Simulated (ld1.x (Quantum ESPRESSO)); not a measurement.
# Europium: generating and testing a TM potential

Task: generate the file, and judge it by its errors in other configurations, its logarithmic derivatives, its ghosts and its cutoff.

Program: ld1.x (Quantum ESPRESSO) 7.5. Reference atom: PBE, scalar-relativistic, spherical and spin-unpolarised. All values are calculated.

## Step 1: Starting point

The settings as typed:

```
element                        : europium (Eu, Z = 63)
type                           : norm-conserving Troullier–Martins (Kleinman–Bylander form)
frozen core                    : [Kr] 4d10
valence charge                 : 17
reference configuration        : 4f7 5s2 5p6 5d0 6s2 6p0
partial waves                  : 5s (bound): rc 2.10 bohr; 5p (bound): rc 1.90 bohr; 5d (bound, empty): rc 3.70 bohr; 4f (bound): rc 1.30 bohr
occupied shells without a wave : 6s
local potential                : all-electron potential smoothed inside 2.30 bohr (lloc = -1)
core correction                : not asked for
```

An earlier all-electron run gives the scale for the radii.

All-electron outer shells of the reference configuration (PBE, scalar-relativistic, ld1.x):

```
shell  level (eV)  outermost node (bohr)  outermost maximum (bohr)
   4p     -258.32                   0.30                      0.55
   4d     -134.83                   0.27                      0.57
   5s      -44.66                   0.67                      1.23
   5p      -23.77                   0.72                      1.41
   6s       -3.62                   1.67                      3.60
   4f       -2.72                      –                      0.60
   5d       -1.56                   0.82                      2.16
   6p       -1.20                   2.02                      4.93
```

## Step 2: Generation

Contents of Eu.in:

```
 &input
   title='Eu', zed=63., rel=1, dft='PBE', iswitch=3,
   config='[Xe] 4f7 5d0 6s2 6p0',
   nld=4, rlderiv=4.00, eminld=-5.0, emaxld=5.0, deld=0.02
 /
 &inputp
   pseudotype=2, tm=.true., lloc=-1, rcloc=2.30,
   nlcc=.false.,
   file_pseudopw='Eu.UPF', file_wfcaegen='ae.wfc', file_wfcncgen='nc.wfc', file_beta='beta', file_chi='chi'
 /
4
5S  1  0   2.00   0.00  2.10  2.10  0.0
5P  2  1   6.00   0.00  1.90  1.90  0.0
5D  3  2   0.00   0.00  3.70  3.70  0.0
4F  4  3   7.00   0.00  1.30  1.30  0.0
 &test
   configts(1)='4f7 5s2 5p6 5d0 6s2 6p0'
 /
```

Started as:

```bash
$ ld1.x < Eu.in > Eu.out
```

Output in Eu.out (without the banner and most projector matrices):

```text
     Program LD1 v.7.5
     --------------------------- All-electron run ----------------------------

     Eu
     scalar relativistic calculation

     atomic number is 63.00
     dft =PBE   lsd =0 sic =0 latt =0  beta=0.20 tr2=1.0E-14
     Exchange-correlation= PBE
                           (   1   4   3   4   0   0   0)
     mesh =1261 r(mesh) = 100.16965 a.u. xmin = -7.00 dx = 0.01250
     1 Ry =  13.60569312 eV, c = 137.03599908

     n l     nl                  e(Ry)          e(Ha)          e(eV)
     1 0     1S 1( 2.00)     -3555.2366     -1777.6183    -48371.4578
     2 0     2S 1( 2.00)      -583.8115      -291.9057     -7943.1601
     2 1     2P 1( 6.00)      -520.1192      -260.0596     -7076.5819
     3 0     3S 1( 2.00)      -128.4701       -64.2351     -1747.9252
     3 1     3P 1( 6.00)      -108.6520       -54.3260     -1478.2859
     4 0     4S 1( 2.00)       -25.5039       -12.7520      -346.9986
     4 1     4P 1( 6.00)       -18.9862        -9.4931      -258.3200
     3 2     3D 1(10.00)       -82.1721       -41.0860     -1118.0082
     5 0     5S 1( 2.00)        -3.2828        -1.6414       -44.6643
     5 1     5P 1( 6.00)        -1.7473        -0.8736       -23.7732
     4 2     4D 1(10.00)        -9.9095        -4.9548      -134.8257
     4 3     4F 1( 7.00)        -0.1997        -0.0998        -2.7164
     5 2     5D 1( 0.00)        -0.1144        -0.0572        -1.5568
     6 0     6S 1( 2.00)        -0.2663        -0.1331        -3.6227
     6 1     6P 1( 0.00)        -0.0879        -0.0440        -1.1962

     final scf error:  7.6E-16 reached in  30 iterations

     Etot =  -21688.134433 Ry,  -10844.067217 Ha, -295082.101508 eV

     Ekin =   23237.148930 Ry,   11618.574465 Ha,  316157.517392 eV
     Encl =  -52865.583343 Ry,  -26432.791672 Ha, -719272.903739 eV
     Eh   =    8424.299131 Ry,    4212.149565 Ha,  114618.428746 eV
     Exc  =    -483.999150 Ry,    -241.999575 Ha,   -6585.143907 eV

     normalization and overlap integrals

     s(1S/1S) =  1.000000  <r> =   0.0223  <r2> =    0.0007  r(max) =   0.0142
     s(2S/2S) =  1.000000  <r> =   0.0951  <r2> =    0.0107  r(max) =   0.0806
     s(2P/2P) =  1.000000  <r> =   0.0839  <r2> =    0.0086  r(max) =   0.0652
     s(3S/3S) =  1.000000  <r> =   0.2495  <r2> =    0.0711  r(max) =   0.2275
     s(3P/3P) =  1.000000  <r> =   0.2480  <r2> =    0.0713  r(max) =   0.2247
     s(4S/4S) =  1.000000  <r> =   0.5660  <r2> =    0.3615  r(max) =   0.5256
     s(4P/4P) =  1.000000  <r> =   0.5994  <r2> =    0.4086  r(max) =   0.5526
     s(3D/3D) =  1.000000  <r> =   0.2259  <r2> =    0.0600  r(max) =   0.1839
     s(5S/5S) =  1.000000  <r> =   1.3808  <r2> =    2.1470  r(max) =   1.2298
     s(5P/5P) =  1.000000  <r> =   1.6302  <r2> =    3.0277  r(max) =   1.4111
     s(4D/4D) =  1.000000  <r> =   0.6541  <r2> =    0.4967  r(max) =   0.5737
     s(4F/4F) =  1.000000  <r> =   0.9778  <r2> =    1.3493  r(max) =   0.5956
     s(5D/5D) =  1.000000  <r> =   3.3753  <r2> =   14.4915  r(max) =   2.1584
     s(6S/6S) =  1.000000  <r> =   4.2666  <r2> =   20.7166  r(max) =   3.6034
     s(6P/6P) =  1.000000  <r> =   6.0331  <r2> =   41.9713  r(max) =   4.9252

     ------------------------ End of All-electron run ------------------------

     --------------------- Generating NC pseudopotential ---------------------

      Generating local potential from pseudized AE potential:
      Matching radius rcloc =   2.3000

      Local pseudo, rcloc= 2.298 Estimated cut-off energy=     4.75 Ry

      Wfc   5S  rcut= 2.079  Using Troullier-Martins method

      Wfc   5P  rcut= 1.881  Using Troullier-Martins method

      Wfc   5D  rcut= 3.695  Using Troullier-Martins method

      Wfc   4F  rcut= 1.293  Using Troullier-Martins method

     ------------------- End of pseudopotential generation -------------------

     [... the all-electron block is printed once more ...]


     Computing logarithmic derivative in   4.00737
     Computing logarithmic derivative in   4.00737
     Computing the partial wave expansion
     R is outside the sphere for l=    0 j= 0.00
     R is outside the sphere for l=    1 j= 0.00
     R is outside the sphere for l=    2 j= 0.00
     R is outside the sphere for l=    3 j= 0.00

     ---------------------- Testing the pseudopotential ----------------------

     Eu
     scalar relativistic calculation

     atomic number is 63.00   valence charge is 17.00
     dft =PBE   lsd =0 sic =0 latt =0  beta=0.20 tr2=1.0E-14
     mesh =1261 r(mesh) = 100.16965 xmin = -7.00 dx = 0.01250

     n l     nl             e AE (Ry)        e PS (Ry)    De AE-PS (Ry)
     4 3     4F   1( 7.00)       -0.19965       -0.19964       -0.00001
     1 0     5S   1( 2.00)       -3.28277       -3.28277       -0.00000
     2 1     5P   1( 6.00)       -1.74730       -1.74730        0.00001
     3 2     5D   1( 0.00)       -0.11443       -0.11443       -0.00000
     2 0     6S   1( 2.00)       -0.26626       -0.25493       -0.01133  !
     3 1     6P   1( 0.00)       -0.08792       -0.08525       -0.00267

     eps = 2.5E-16  iter = 23

     Etot =  -21688.134433 Ry,  -10844.067217 Ha, -295082.101508 eV
     Etotps =  -186.893576 Ry,     -93.446788 Ha,   -2542.816646 eV

     Ekin =     199.380800 Ry,      99.690400 Ha,    2712.713984 eV
     Encl =    -403.034278 Ry,    -201.517139 Ha,   -5483.560704 eV
     Ehrt =     174.180511 Ry,      87.090255 Ha,    2369.846578 eV
     Ecxc =     -20.746105 Ry,     -10.373052 Ha,    -282.265134 eV
     Epseu=    -136.674505 Ry,     -68.337252 Ha,   -1859.551370 eV

     ---------------------- End of pseudopotential test ----------------------
```

Run time: 1.9 s. Hardware: 1 thread of Neoverse-V2, shared host. (Generation and the later configuration tests together.)

All-electron and pseudo partial waves u(r) = r·R(r), from the program's wave files:

```csv
r (bohr),5p AE,5p PS
0.185,0.3032,0.0275
0.370,-0.3199,0.1088
0.555,-0.3838,0.2397
0.740,0.0567,0.4105
0.925,0.4943,0.5990
1.110,0.7695,0.7673
1.295,0.8888,0.8725
1.480,0.8982,0.8925
1.665,0.8422,0.8417
1.850,0.7536,0.7536
2.035,0.6537,0.6537
2.220,0.5549,0.5549
2.405,0.4639,0.4639
2.590,0.3835,0.3835
2.775,0.3144,0.3144
2.960,0.2562,0.2562
3.145,0.2078,0.2078
3.330,0.1680,0.1680
3.515,0.1354,0.1354
3.700,0.1089,0.1089
3.885,0.0874,0.0874
4.070,0.0701,0.0701
4.255,0.0560,0.0560
4.440,0.0447,0.0447
4.625,0.0356,0.0356
4.810,0.0284,0.0284
```

## Step 3: Configuration tests

Contents of Eu.test.in:

```
 &input
   title='Eu', zed=63., rel=1, dft='PBE', iswitch=2,
   config='[Xe] 4f7 5d0 6s2 6p0'
 /
 &test
   file_pseudo='Eu.UPF', nconf=8,
   configts(1)='4f7 5s2 5p6 5d0 6s2 6p0',
   configts(2)='4f7 5s2 5p6 5d0 6s1 6p0',
   configts(3)='4f7 5s2 5p6 5d0 6s0 6p0',
   configts(4)='4f6 5s2 5p6 5d0 6s0 6p0',
   configts(5)='4f7 5s2 5p6 5d1 6s0 6p0',
   configts(6)='4f7 5s2 5p5 5d0 6s2 6p0',
   configts(7)='4f7 5s2 5p6 5d0 6s0 6p1',
   configts(8)='4f6 5s2 5p6 5d0 6s2 6p0'
 /
```

Started as:

```bash
$ ld1.x < Eu.test.in > Eu.test.out
```

Eu.test.out, the pseudopotential blocks, each with the warnings that came before it:

```text
     BEWARE! Errors in PS-KS equations
     ---------------------- Testing the pseudopotential ----------------------

     Eu
     scalar relativistic calculation

     atomic number is 63.00   valence charge is 17.00
     dft =PBE   lsd =0 sic =0 latt =0  beta=0.20 tr2=1.0E-14
     mesh =1261 r(mesh) = 100.16965 xmin = -7.00 dx = 0.01250

     n l     nl             e AE (Ry)        e PS (Ry)    De AE-PS (Ry)
     4 3     4F   1( 7.00)       -0.19965       -0.19964       -0.00001
     1 0     5S   1( 2.00)       -3.28277       -3.28277        0.00000
     2 1     5P   1( 6.00)       -1.74730       -1.74730        0.00001
     3 2     5D   1( 0.00)       -0.11443       -0.11443        0.00000
     2 0     6S   1( 2.00)       -0.26626       -0.25493       -0.01133  !
     3 1     6P   1( 0.00)       -0.08792       -0.08525       -0.00267

     eps = 7.1E-15  iter = 24

     Etot =  -21688.134426 Ry,  -10844.067213 Ha, -295082.101416 eV
     Etotps =  -186.893578 Ry,     -93.446789 Ha,   -2542.816671 eV

     Ekin =     199.380798 Ry,      99.690399 Ha,    2712.713949 eV
     Encl =    -403.034278 Ry,    -201.517139 Ha,   -5483.560707 eV
     Ehrt =     174.180511 Ry,      87.090255 Ha,    2369.846581 eV
     Ecxc =     -20.746105 Ry,     -10.373052 Ha,    -282.265134 eV
     Epseu=    -136.674504 Ry,     -68.337252 Ha,   -1859.551360 eV

     ---------------------- End of pseudopotential test ----------------------

     ---------------------- Testing the pseudopotential ----------------------

     Eu
     [...]
     n l     nl             e AE (Ry)        e PS (Ry)    De AE-PS (Ry)
     4 3     4F   1( 7.00)       -0.65419       -0.64403       -0.01016  !
     1 0     5S   1( 2.00)       -3.74202       -3.73107       -0.01094  !
     2 1     5P   1( 6.00)       -2.20537       -2.19520       -0.01017  !
     3 2     5D   1( 0.00)       -0.52385       -0.51669       -0.00716  !
     2 0     6S   1( 1.00)       -0.62670       -0.60629       -0.02041  !
     3 1     6P   1( 0.00)       -0.39243       -0.38355       -0.00888  !

     eps = 8.9E-15  iter = 22

     Etot =  -21687.692061 Ry,  -10843.846031 Ha, -295076.082731 eV
     Etotps =  -186.466657 Ry,     -93.233328 Ha,   -2537.008107 eV
     dEtot_ae =       0.442365 Ry
     dEtot_ps =       0.426922 Ry,   Delta E=       0.015444 Ry

     [...]
     ---------------------- End of pseudopotential test ----------------------

     ---------------------- Testing the pseudopotential ----------------------

     Eu
     [...]
     n l     nl             e AE (Ry)        e PS (Ry)    De AE-PS (Ry)
     4 3     4F   1( 7.00)       -1.18690       -1.16412       -0.02279  !
     1 0     5S   1( 2.00)       -4.28010       -4.25541       -0.02469  !
     2 1     5P   1( 6.00)       -2.73905       -2.71627       -0.02278  !
     3 2     5D   1( 0.00)       -1.00115       -0.98377       -0.01738  !
     2 0     6S   1( 0.00)       -1.02646       -0.99295       -0.03350  !
     3 1     6P   1( 0.00)       -0.72712       -0.70750       -0.01962  !

     eps = 5.0E-15  iter = 22

     Etot =  -21686.866256 Ry,  -10843.433128 Ha, -295064.847080 eV
     Etotps =  -185.666960 Ry,     -92.833480 Ha,   -2526.127686 eV
     dEtot_ae =       1.268170 Ry
     dEtot_ps =       1.226618 Ry,   Delta E=       0.041552 Ry

     [...]
     ---------------------- End of pseudopotential test ----------------------

     ---------------------- Testing the pseudopotential ----------------------

     Eu
     [...]
     n l     nl             e AE (Ry)        e PS (Ry)    De AE-PS (Ry)
     4 3     4F   1( 6.00)       -2.43265       -2.44763        0.01498  !
     1 0     5S   1( 2.00)       -5.35666       -5.36789        0.01123  !
     2 1     5P   1( 6.00)       -3.74331       -3.72767       -0.01564  !
     3 2     5D   1( 0.00)       -1.80639       -1.77028       -0.03611  !
     2 0     6S   1( 0.00)       -1.63452       -1.58598       -0.04854  !
     3 1     6P   1( 0.00)       -1.24859       -1.21173       -0.03686  !

     eps = 8.3E-15  iter = 13

     Etot =  -21685.072764 Ry,  -10842.536382 Ha, -295040.445375 eV
     Etotps =  -183.881945 Ry,     -91.940972 Ha,   -2501.841313 eV
     dEtot_ae =       3.061663 Ry
     dEtot_ps =       3.011633 Ry,   Delta E=       0.050029 Ry

     [...]
     ---------------------- End of pseudopotential test ----------------------

     ---------------------- Testing the pseudopotential ----------------------

     Eu
     [...]
     n l     nl             e AE (Ry)        e PS (Ry)    De AE-PS (Ry)
     4 3     4F   1( 7.00)       -0.52805       -0.51617       -0.01189  !
     1 0     5S   1( 2.00)       -3.60834       -3.59299       -0.01535  !
     2 1     5P   1( 6.00)       -2.07985       -2.06257       -0.01728  !
     3 2     5D   1( 1.00)       -0.44008       -0.42831       -0.01177  !
     2 0     6S   1( 0.00)       -0.56935       -0.54673       -0.02262  !
     3 1     6P   1( 0.00)       -0.35124       -0.33995       -0.01129  !

     eps = 6.6E-15  iter = 13

     Etot =  -21687.575657 Ry,  -10843.787828 Ha, -295074.498964 eV
     Etotps =  -186.362189 Ry,     -93.181094 Ha,   -2535.586747 eV
     dEtot_ae =       0.558770 Ry
     dEtot_ps =       0.531390 Ry,   Delta E=       0.027380 Ry

     [...]
     ---------------------- End of pseudopotential test ----------------------

     ---------------------- Testing the pseudopotential ----------------------

     Eu
     [...]
     n l     nl             e AE (Ry)        e PS (Ry)    De AE-PS (Ry)
     4 3     4F   1( 7.00)       -1.00490       -1.01221        0.00731  !
     1 0     5S   1( 2.00)       -4.08041       -4.08483        0.00442
     2 1     5P   1( 5.00)       -2.51012       -2.51626        0.00614  !
     3 2     5D   1( 0.00)       -0.71453       -0.71237       -0.00216
     2 0     6S   1( 2.00)       -0.73716       -0.71597       -0.02119  !
     3 1     6P   1( 0.00)       -0.46400       -0.45530       -0.00870  !

     eps = 4.4E-15  iter = 20

     Etot =  -21686.017989 Ry,  -10843.008994 Ha, -295053.305816 eV
     Etotps =  -184.772322 Ry,     -92.386161 Ha,   -2513.955515 eV
     dEtot_ae =       2.116438 Ry
     dEtot_ps =       2.121256 Ry,   Delta E=      -0.004818 Ry

     [...]
     ---------------------- End of pseudopotential test ----------------------

     ---------------------- Testing the pseudopotential ----------------------

     Eu
     [...]
     n l     nl             e AE (Ry)        e PS (Ry)    De AE-PS (Ry)
     4 3     4F   1( 7.00)       -0.74544       -0.73253       -0.01291  !
     1 0     5S   1( 2.00)       -3.83637       -3.82130       -0.01507  !
     2 1     5P   1( 6.00)       -2.29765       -2.28361       -0.01404  !
     3 2     5D   1( 0.00)       -0.59438       -0.58430       -0.01008  !
     2 0     6S   1( 0.00)       -0.67915       -0.65601       -0.02314  !
     3 1     6P   1( 1.00)       -0.44195       -0.43116       -0.01079  !

     eps = 5.7E-15  iter = 13

     Etot =  -21687.456187 Ry,  -10843.728094 Ha, -295072.873505 eV
     Etotps =  -186.242661 Ry,     -93.121331 Ha,   -2533.960492 eV
     dEtot_ae =       0.678239 Ry
     dEtot_ps =       0.650917 Ry,   Delta E=       0.027322 Ry

     [...]
     ---------------------- End of pseudopotential test ----------------------

     ---------------------- Testing the pseudopotential ----------------------

     Eu
     [...]
     n l     nl             e AE (Ry)        e PS (Ry)    De AE-PS (Ry)
     4 3     4F   1( 6.00)       -1.24631       -1.28563        0.03932  !
     1 0     5S   1( 2.00)       -4.17566       -4.21342        0.03776  !
     2 1     5P   1( 6.00)       -2.57560       -2.58628        0.01069  !
     3 2     5D   1( 0.00)       -0.73132       -0.72148       -0.00985  !
     2 0     6S   1( 2.00)       -0.74056       -0.71992       -0.02064  !
     3 1     6P   1( 0.00)       -0.46603       -0.45575       -0.01028  !

     eps = 6.6E-15  iter = 20

     Etot =  -21687.433824 Ry,  -10843.716912 Ha, -295072.569238 eV
     Etotps =  -186.178320 Ry,     -93.089160 Ha,   -2533.085084 eV
     dEtot_ae =       0.700602 Ry
     dEtot_ps =       0.715258 Ry,   Delta E=      -0.014656 Ry

     [...]
     ---------------------- End of pseudopotential test ----------------------
```

Excitation and ionisation energies from 4f7 5s2 5p6 5d0 6s2 6p0, with the error of the potential.

```tsv
valence configuration	charge	ΔE all-electron (eV)	error AE − PS (meV)
4f7 5s2 5p6 5d0 6s1 6p0	+1	6.019	+210
4f7 5s2 5p6 5d0 6s0 6p0	+2	17.254	+565
4f6 5s2 5p6 5d0 6s0 6p0	+3	41.656	+681
4f7 5s2 5p6 5d1 6s0 6p0	+1	7.602	+373
4f7 5s2 5p5 5d0 6s2 6p0	+1	28.796	-66
4f7 5s2 5p6 5d0 6s0 6p1	+1	9.228	+372
4f6 5s2 5p6 5d0 6s2 6p0	+1	9.532	-199
```

## Step 4: Does it scatter like the atom?

Taken from the files of the generation run. The phase is arctan(r·u′/u) with u = r·R, unwrapped, with energies in Ry. A pole is an energy at which the radial function vanishes at the test radius. The pseudo phase is shifted by a multiple of π to meet the all-electron one at the reference energy. Levels narrower than the energy grid can be missing from the poles. The last column is the largest difference on the grid between −1 and +1 Ry.

```tsv
channel	radius (bohr)	reference (Ry)	poles AE	poles PS	window around the reference with phases within 0.05 rad (Ry)	largest difference near zero (rad)
s	4.01	-3.28	-3.29, 0.58, 4.39	-3.29, 0.66, 4.69	below -0.5	0.131
p	4.01	-1.75	-1.73, 1.31	-1.73, 1.41	below 0.0	0.106
d	4.01	-0.11	0.15, 2.73	0.15, 3.04	below 0.9	0.063
f	4.01	-0.20	-0.18, 1.89, 4.92	-0.18, 1.98	below 0.7	0.070
```

Phases (rad) along the scan:

```csv
E (Ry),s AE,s PS,f AE,f PS
-5.00,1.453,1.453,1.463,1.463
-4.48,1.445,1.445,1.457,1.457
-3.96,1.436,1.436,1.451,1.451
-3.44,1.422,1.422,1.443,1.443
-2.92,-1.730,-1.730,1.433,1.433
-2.40,-1.752,-1.752,1.421,1.421
-1.88,-1.785,-1.784,1.405,1.405
-1.36,-1.844,-1.843,1.382,1.382
-0.84,-1.998,-1.993,1.347,1.347
-0.32,-3.186,-3.056,1.262,1.263
0.20,-4.559,-4.527,-1.974,-1.971
0.72,-4.749,-4.728,-2.681,-2.639
1.24,-4.866,-4.835,-4.392,-4.360
1.76,-5.075,-4.984,-4.676,-4.656
2.28,-6.454,-5.623,-4.811,-4.779
2.80,-7.569,-7.409,-5.032,-4.920
3.32,-7.737,-7.690,-6.949,-5.545
3.84,-7.807,-7.780,-7.671,-7.491
4.36,-7.852,-7.830,-7.790,-7.726
4.88,-7.889,-7.867,-7.850,-7.804
```

## Step 5: Plane-wave convergence, by spherical Bessel functions

A separate test, outside the generator: the pseudo-atom's Hamiltonian at the reference potential is diagonalised in spherical Bessel functions j_l(qr) that vanish at 20 bohr, with q² up to the cutoff.

All-electron valence levels (Ry): 5s -3.2828, 6s -0.2663, 5p -1.7473, 6p -0.0879, 5d -0.1144, 4f -0.1996. The lowest levels of each channel (Ry) by cutoff; the last column sums, over occupied levels, occupation times the distance from the level at 400 Ry. A positive value at high cutoff is not a bound level.

```csv
cutoff (Ry),s #1,s #2,p #1,p #2,d #1,f #1,Σ f·Δε (mRy)
8,-3.1796,-0.2395,-1.6780,-0.0777,-0.0862,0.0921,2695.0
25,-3.2786,-0.2544,-1.7415,-0.0845,-0.1144,0.0921,2086.8
50,-3.2826,-0.2549,-1.7468,-0.0851,-0.1144,0.0921,2045.2
100,-3.2828,-0.2549,-1.7473,-0.0852,-0.1144,0.0920,2041.7
180,-3.2828,-0.2549,-1.7473,-0.0852,-0.1144,-0.1817,125.6
230,-3.2828,-0.2549,-1.7473,-0.0852,-0.1144,-0.1991,3.5
400,-3.2828,-0.2549,-1.7473,-0.0852,-0.1144,-0.1996,0.0
```

The sum stays within 10 mRy from 230 Ry and within 1 mRy only somewhere over 300 Ry. The sum leaves out empty levels, which can need more. Ghost test: no level below the all-electron spectrum of its channel (s, p, d, f tested).

## Step 6: Outcome

| quantity | value |
| --- | --- |
| cutoffs for 10 and 1 mRy, occupied levels | 230 Ry and over 300 Ry |
| bound ghosts | none found |
| largest miss of a reference level | 154 meV (6s) |
| largest test error (AE − PS) | +681 meV, for 4f6 5s2 5p6 5d0 6s0 6p0 |
| largest phase difference near zero energy, channels read | 0.131 rad |

In words: Already in the reference configuration the 6s level is off by 154 meV; it has no partial wave or projector of its own. The worst unpolarised test, 4f6 5s2 5p6 5d0 6s0 6p0, is off by 681 meV on 41.7 eV; by total energies transferability rates as poor. By its cutoff, 230 Ry for the looser tolerance, it is very hard. The tighter tolerance needs over 300 Ry, and converged work needs a cutoff nearer that. The slowest occupied level is 4f: taken alone it needs 230 Ry to come within 1 mRy, against 40 Ry for 5s. It is free of bound ghosts as far as tested. Near zero energy the largest phase difference among the channels read is 0.13 rad, in the s channel. These are tests on the free atom; a crystal test is still owed.
